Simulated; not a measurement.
# MgCdF4: from a guess to a relaxed structure

Aim: relax a trial structure of MgCdF4 and see where it ends.

Program: an electronic-structure code. Level of theory: DFT PBE, scalar-relativistic, plane waves, PAW. These are calculated values, not measurements.

## Step 1: The starting structure

The structure is tetragonal, space group P4/mmm (No. 123). Conventional cell: a = 4.259 Å, b = 4.259 Å, c = 4.904 Å, α = 90.00°, β = 90.00°, γ = 90.00°. Mg (site symmetry 4/mmm) is surrounded by 8 F at 2.69 Å and 4 Cd at 3.01 Å. Cd (site symmetry 4/mmm) has 4 Mg at 3.01 Å and 8 F at 3.11 Å as nearest neighbours. F (site symmetry m2m) has 2 F at 1.55 Å as nearest neighbours.

As a file:

```
CELL_PARAMETERS angstrom
4.25910 0.00000 0.00000
0.00000 4.25910 0.00000
0.00000 0.00000 4.90403
ATOMIC_POSITIONS crystal
Mg 0.50000 0.50000 0.50000
Cd 0.00000 0.00000 0.50000
F 0.68240 0.68240 0.00000
F 0.31760 0.31760 0.00000
F 0.31760 0.68240 0.00000
F 0.68240 0.31760 0.00000
```

The cell is invented: random cell by space group and Wyckoff sites (P4/mmm, No. 123). The dimensions are guesses.

## Step 2: The guess as it stands, on a coarse mesh

The input, input.yaml:

```yaml
crystal:
  lattice:
    - [4.2591048, 0.0, 0.0]
    - [0.0, 4.2591048, 0.0]
    - [0.0, 0.0, 4.9040289]
  atoms:
    - { symbol: Mg, position: [0.5, 0.5, 0.5] }
    - { symbol: Cd, position: [0.0, 0.0, 0.5] }
    - { symbol: F, position: [0.682398, 0.682398, 0.0] }
    - { symbol: F, position: [0.317602, 0.317602, 0.0] }
    - { symbol: F, position: [0.317602, 0.682398, 0.0] }
    - { symbol: F, position: [0.682398, 0.317602, 0.0] }
basis:
  ecutwfc: 420
kpoints:
  mp_grid: { grid: [4, 4, 4] }
hamiltonian:
  xc: pbe
scf:
  occupations: { method: gaussian, width: 0.1 }
  lower_state_search: "off"
output:
  forces: true
  stress: true
  eigenvalues: true
```

Started as:

```console
dft run input.yaml --threads 1 --pin off --max-ram 2560MiB --backend cpu --events-out ev --progress --plain --runs-dir out
```

Output, cut to the lines that bear on the results:

```text
Warning: RAYON_NUM_THREADS=1 ignored (pool sized by the plan → 1); use --threads N
[...]
Pseudopotentials: kind: paw
Pseudopotential: Mg, paw, valence charge 10, recommended cutoff 420 eV (normal), Mg.paw
Pseudopotential: Cd, paw, valence charge 20, recommended cutoff 420 eV (normal), Cd.paw
Pseudopotential: F, paw, valence charge 7, recommended cutoff 420 eV (normal), F.paw
Functional definition: PBE
[...]
Crystal: 6 atoms, lattice volume = 88.959 Å³
Basis set: ecut = 420 eV, 1705 PW (Γ), exchange–correlation on 60×60×72 points (8 copies of the dense FFT grid, shifted against one another)
Bands: 35, of which v1, the nominal top of the filled ones, is band 29 counted from 1 (28 counted from 0)
Symmetry: 16 space group operations
[...]
SCF converged after 7 iterations
Free energy (F): -13395.922609 eV
[...]
E sigma→0 (E₀):  -13395.913924 eV
Entropy (-TS):   -0.017370 eV (-2.895 meV/atom)
Fermi energy:    6.546923 eV
[...]
--- Forces (eV/Å), atoms counted from 1 ---
  atom   1  Mg     0.00000000     0.00000000     0.00000000
  atom   2  Cd    -0.00000000     0.00000000     0.00000000
  atom   3  F      9.39197547     9.39197547     0.00000000
  atom   4  F     -9.39197547    -9.39197547     0.00000000
  atom   5  F     -9.39197547     9.39197547     0.00000000
  atom   6  F      9.39197547    -9.39197547     0.00000000
[...]
--- Stress (GPa, compression-positive) ---
       53.671399       0.000000       0.000000
        0.000000      53.671399       0.000000
        0.000000       0.000000      -3.926569
  P = ⅓ Tr σ = 34.4721 GPa (344.721 kbar)
--- Band table (eV; the first three rows and the last of 18) ---
[...]
```

It took 3.1 s on 1 thread of Arm Neoverse V1, shared host; peak memory 0.35 GiB.

Read-out: pressure 34.5 GPa, largest force 13.28 eV/Å, gap on this mesh none (metal). A cheap, loose relaxation comes first.

## Step 3: Spin check on a coarse mesh

The input, input.yaml:

```yaml
crystal:
  lattice:
    - [4.2591048, 0.0, 0.0]
    - [0.0, 4.2591048, 0.0]
    - [0.0, 0.0, 4.9040289]
  atoms:
    - { symbol: Mg, position: [0.5, 0.5, 0.5] }
    - { symbol: Cd, position: [0.0, 0.0, 0.5] }
    - { symbol: F, position: [0.682398, 0.682398, 0.0], spin: 1.0 }
    - { symbol: F, position: [0.317602, 0.317602, 0.0], spin: 1.0 }
    - { symbol: F, position: [0.317602, 0.682398, 0.0], spin: 1.0 }
    - { symbol: F, position: [0.682398, 0.317602, 0.0], spin: 1.0 }
basis:
  ecutwfc: 420
kpoints:
  mp_grid: { grid: [4, 4, 4] }
hamiltonian:
  xc: pbe
scf:
  occupations: { method: gaussian, width: 0.1 }
  lower_state_search: "off"
output:
  forces: true
  stress: true
  eigenvalues: true
  populations: true
magnetization:
  spin_polarized: true
```

Started as:

```console
dft run input.yaml --threads 1 --pin off --max-ram 2560MiB --backend cpu --events-out ev --progress --plain --runs-dir out
```

Output, cut to the lines that bear on the results:

```text
[...]
SCF converged after 17 iterations
Magnetization: 1.2059 μB (29.6029 up, 28.3971 down)
Absolute magnetization: 1.2503 μB (∫|ρ↑−ρ↓|, with the PAW one-centre terms)
Spin contamination: 0.0045 ħ² per cell (⟨S²⟩ above its minimum at these occupations)
[...]
        0.000000       0.000000      -4.375858
  P = ⅓ Tr σ = 35.0815 GPa (350.815 kbar)
--- Band table (eV; the first three rows and the last of 36) ---
[...]
--- Löwdin populations: 6 sites ---
  site symbol       q [e]    m [muB]
     0     Mg      9.1018     0.0072
     1     Cd     19.5011     0.0127
     2      F      7.2447     0.2916
     3      F      7.2447     0.2916
     4      F      7.2447     0.2916
     5      F      7.2447     0.2916
  spilling = 0.007213 (of n_electrons = 58.000000)
```

It took 13 s on 1 thread of Arm Neoverse V1, shared host; peak memory 0.39 GiB.

Per atom:

| atom | moment in the atom's sphere (μB) | Löwdin electrons |
| --- | --- | --- |
| Mg1 | 0.00 | 9.10 |
| Cd2 | 0.01 | 19.50 |
| F3 | 0.26 | 7.24 |
| F4 | 0.26 | 7.24 |
| F5 | 0.26 | 7.24 |
| F6 | 0.26 | 7.24 |

The Löwdin counts miss 0.42 of the 58 electrons, which the atomic orbitals do not span, so they are no charges.

The same cell is solved with trial moments on F. The largest site moment that stays is 0.26 μB and the cell's total 1.21 μB. 

(Part 1 of 4 ends here.)
